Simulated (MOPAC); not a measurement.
# BHBr2O (SMILES OB(Br)Br) at PM7

Aim: the adiabatic ionisation energy of BHBr2O at PM7, from 2 runs. 

Program for the calculation: MOPAC 23.2.5.

1 further run of the same task is left out (set aside as unsound or not needed).

## Step 1: The structure to begin with

BHBr2O has 5 atoms, charge 0, and is taken as a singlet. SMILES: `OB(Br)Br`. All atoms were displaced at random from a relaxed shape. The run starts from this shape.

Bond lengths: O1–B2 1.318 Å, B2–Br3 1.928 Å, B2–Br4 1.932 Å, O1–H5 0.965 Å. Angles: O1–B2–Br3 118.2°, O1–B2–Br4 122.3°, Br3–B2–Br4 119.5°, B2–O1–H5 114.6°.

## Step 2: A geometry optimisation at PM7

Input file calc.mop:

```
pm7 cycles=300 mullik singlet disp gnorm=0.05 bonds threads=1 aux(precision=6)


O 0.321446 1 0.980410 1 0.355271 1
B 0.095149 1 -0.277689 1 0.035629 1
Br 1.214218 1 -1.632852 1 0.827801 1
Br -1.302301 1 -0.795567 1 -1.193331 1
H -0.262444 1 1.615768 1 -0.076929 1
```

Run with:

```console
mopac calc.mop
```

calc.out:

```text
MOPAC v23.2.5
PM7 CALCULATION RESULTS
[...]
 *  GNORM      - EXIT WHEN GRADIENT NORM DROPS BELOW 0.050
[...]
           Empirical Formula: H O B Br2  =     5 atoms
      MOLECULAR POINT GROUP   :   Cs
[...]
 CYCLE:     1 TIME:   0.008 TIME LEFT:  2.00D  GRAD.:    74.610 HEAT: -110.6313
[...]
 CYCLE:    21 TIME:   0.008 TIME LEFT:  2.00D  GRAD.:     0.034 HEAT: -113.4021
[...]
     SCF FIELD WAS ACHIEVED
[...]
                              SUM =       -113.40215 KCAL/MOL = FINAL HEAT OF FORMATION
          TOTAL ENERGY            =       -813.39938 EV
          ELECTRONIC ENERGY       =      -1886.56042 EV
          CORE-CORE REPULSION     =       1073.16103 EV
          COSMO AREA              =        117.39 SQUARE ANGSTROMS
          COSMO VOLUME            =        104.61 CUBIC ANGSTROMS
          GRADIENT NORM           =          0.03405          =       0.01523 PER ATOM
          IONIZATION POTENTIAL    =         10.286695 EV
          HOMO LUMO ENERGIES (EV) =        -10.287 -1.611
          NO. OF FILLED LEVELS    =         12
          MOLECULAR WEIGHT        =        187.6253         POINT GROUP:  Cs
[...]
                             CARTESIAN COORDINATES
   1    O        0.333922470     0.967534841     0.363937149
   2    B        0.079555145    -0.323928753     0.014601344
   3   Br        1.218988100    -1.611298558     0.834856824
   4   Br       -1.319777963    -0.807217842    -1.209656440
   5    H       -0.147944544     1.730327329     0.039942443
           Empirical Formula: H O B Br2  =     5 atoms
      MOLECULAR POINT GROUP   :   Cs
[...]
              NET ATOMIC CHARGES AND DIPOLE CONTRIBUTIONS
  ATOM NO.   TYPE          CHARGE      No. of ELECS.   s-Pop       p-Pop       d-Pop
    1          O          -0.547622        6.5476     1.73885     4.80878
    2          B           0.417733        2.5823     0.70611     1.87615
    3         Br          -0.088670        7.0887     1.92410     5.16210     0.00248
    4         Br          -0.150248        7.1502     1.92947     5.21838     0.00240
    5          H           0.368806        0.6312     0.63119
 DIPOLE           X         Y         Z       TOTAL
 POINT-CHG.    -0.548     1.139    -0.340     1.309
 HYBRID        -0.098     0.716    -0.007     0.723
 SUM           -0.645     1.855    -0.347     1.995
[...]
 * JOB ENDED NORMALLY *
[...]
```

Run time: 0.12 s. Hardware: 1 thread of Arm Neoverse N1, shared host.

Steps, from the record of the run:

| step | energy from the first frame kept (eV) | largest force (eV/Å) |
| --- | --- | --- |
| 0 | 0.0000 | 2.6668 |
| 1 | -0.0509 | 1.5233 |
| 2 | -0.0881 | 0.4743 |
| 3 | -0.0993 | 0.5723 |
| 4 | -0.1061 | 0.1740 |
| 5 | -0.1099 | 0.1551 |
| 6 | -0.1122 | 0.1783 |
| 7 | -0.1152 | 0.2538 |
| 8 | -0.1167 | 0.1219 |
| 9 | -0.1178 | 0.0826 |
| 10 | -0.1185 | 0.0937 |
| 11 | -0.1195 | 0.0812 |
| 12 | -0.1198 | 0.0523 |
| 13 | -0.1200 | 0.0294 |
| 14 | -0.1201 | 0.0223 |
| 15 | -0.1201 | 0.0093 |
| 16 | -0.1202 | 0.0031 |
| 17 | -0.1202 | 0.0019 |
| 18 | -0.1202 | 0.0020 |
| 19 | -0.1202 | 0.0022 |
| 20 | -0.1202 | 0.0011 |

After the run. Bond lengths: O1–B2 1.362 Å, B2–Br3 1.905 Å, B2–Br4 1.921 Å, O1–H5 0.959 Å. Angles: O1–B2–Br3 114.8°, O1–B2–Br4 122.6°, Br3–B2–Br4 122.7°, B2–O1–H5 125.0°.

## Step 3: The doublet cation: a structure relaxation at PM7

Input file job.mop:

```
PM7 CYCLES=300 DISP GNORM=0.05 UHF DOUBLET CHARGE=1 AUX(PRECISION=9) THREADS=1
BBr2HO charge 1

O      0.333922 +1     0.967535 +1     0.363937 +1
B      0.079555 +1    -0.323929 +1     0.014601 +1
Br     1.218988 +1    -1.611299 +1     0.834857 +1
Br    -1.319778 +1    -0.807218 +1    -1.209656 +1
H     -0.147945 +1     1.730327 +1     0.039942 +1
```

Run with:

```console
mopac job.mop
```

job.out:

```text
MOPAC v23.2.5
PM7 CALCULATION RESULTS
[...]
 *  GNORM      - EXIT WHEN GRADIENT NORM DROPS BELOW 0.050
[...]
           Empirical Formula: H O B Br2  =     5 atoms
      MOLECULAR POINT GROUP   :   Cs
[...]
 CYCLE:     1 TIME:   0.094 TIME LEFT:  2.00D  GRAD.:    44.329 HEAT:  116.4917
[...]
 CYCLE:    29 TIME:   0.008 TIME LEFT:  2.00D  GRAD.:     0.042 HEAT:  113.3691
[...]
     SCF FIELD WAS ACHIEVED
[...]
                              SUM =        113.36907 KCAL/MOL = FINAL HEAT OF FORMATION
          TOTAL ENERGY            =       -803.56601 EV
          ELECTRONIC ENERGY       =      -1886.03387 EV
          CORE-CORE REPULSION     =       1082.46786 EV
          COSMO AREA              =        115.81 SQUARE ANGSTROMS
          COSMO VOLUME            =        102.63 CUBIC ANGSTROMS
          GRADIENT NORM           =          0.04222          =       0.01888 PER ATOM
          IONIZATION POTENTIAL    =         15.449316 EV
          ALPHA SOMO LUMO (EV)    =        -15.582 -6.516
          BETA  SOMO LUMO (EV)    =        -15.449 -9.142
          NO. OF ALPHA ELECTRONS  =         12
          NO. OF BETA  ELECTRONS  =         11
          MOLECULAR WEIGHT        =        187.6253         POINT GROUP:  Cs
[...]
                             CARTESIAN COORDINATES
   1    O        0.339015162     1.113307218     0.384176650
   2    B        0.087360407    -0.112669427     0.043735168
   3   Br        1.053089894    -1.634153481     0.693438321
   4   Br       -1.184803779    -0.960176242    -1.113221547
   5    H        0.081540623     2.023076830     0.264420680
           Empirical Formula: H O B Br2  =     5 atoms
      MOLECULAR POINT GROUP   :   Cs
[...]
              NET ATOMIC CHARGES AND DIPOLE CONTRIBUTIONS
  ATOM NO.   TYPE          CHARGE      No. of ELECS.   s-Pop       p-Pop       d-Pop
    1          O          -0.569059        6.5691     1.65603     4.91303
    2          B           0.538896        2.4611     0.67976     1.78135
    3         Br           0.351026        6.6490     1.91614     4.72933     0.00350
    4         Br           0.231027        6.7690     1.92153     4.84414     0.00331
    5          H           0.448109        0.5519     0.55189
 DIPOLE           X         Y         Z       TOTAL
 POINT-CHG.     0.040     2.029     0.249     2.044
 HYBRID         0.046     1.006     0.144     1.017
 SUM            0.086     3.034     0.393     3.061
[...]
                    (S**2)  =    0.756621
[...]
 * JOB ENDED NORMALLY *
[...]
```

It took 0.3 s on 1 thread of Arm Neoverse N1, shared host.

The path in brief:

| step | energy from the first frame kept (eV) | largest force (eV/Å) |
| --- | --- | --- |
| 0 | 0.0000 | 1.2726 |
| 2 | -0.0461 | 0.4462 |
| 4 | -0.0632 | 0.2258 |
| 6 | -0.0870 | 0.2063 |
| 8 | -0.0992 | 0.1649 |
| 10 | -0.1110 | 0.2308 |
| 12 | -0.1237 | 0.1996 |
| 14 | -0.1321 | 0.0609 |
| 16 | -0.1336 | 0.0850 |
| 18 | -0.1344 | 0.0759 |
| 20 | -0.1351 | 0.0604 |
| 22 | -0.1353 | 0.0151 |
| 24 | -0.1354 | 0.0163 |
| 26 | -0.1354 | 0.0054 |
| 28 | -0.1354 | 0.0013 |

After the run. Bond lengths: O1–B2 1.297 Å, B2–Br3 1.916 Å, B2–Br4 1.917 Å, O1–H5 0.953 Å. Angles: O1–B2–Br3 124.3°, O1–B2–Br4 134.8°, Br3–B2–Br4 100.8°, B2–O1–H5 144.8°.

## Step 4: Summary of results

Level: PM7.

| quantity | value |
| --- | --- |
| run 1, PM7: total energy at the end | -29.89188 Eh |
| run 1, PM7: dipole moment | 1.99 D |
| run 1, PM7: HOMO energy | -10.29 eV |
| run 1, PM7: LUMO energy | -1.61 eV |
| run 1, PM7: HOMO–LUMO gap | 8.68 eV |
| run 1, PM7: dispersion energy | -0.83 kJ/mol |
| run 1, PM7: heat of formation | -113.4 kcal/mol |
| doublet cation: total energy at the end | -29.53051 Eh |
| doublet cation: HOMO energy (over α and β) | -15.45 eV |
| doublet cation: LUMO energy (over α and β) | -9.14 eV |
| doublet cation: dispersion energy | -0.79 kJ/mol |
| doublet cation: heat of formation | 113.4 kcal/mol |
| doublet cation: ⟨S²⟩ | 0.757 |
| adiabatic ionisation energy (to the doublet cation, no zero-point term) | 9.834 eV |

**Reading.** The adiabatic ionisation energy (to the doublet cation, no zero-point term) is 9.83 eV (227 kcal/mol). The optimisation (run 1, PM7) took 20 steps and changed the energy by -0.120 eV. The optimisation (doublet cation) took 28 steps and changed the energy by -0.135 eV.
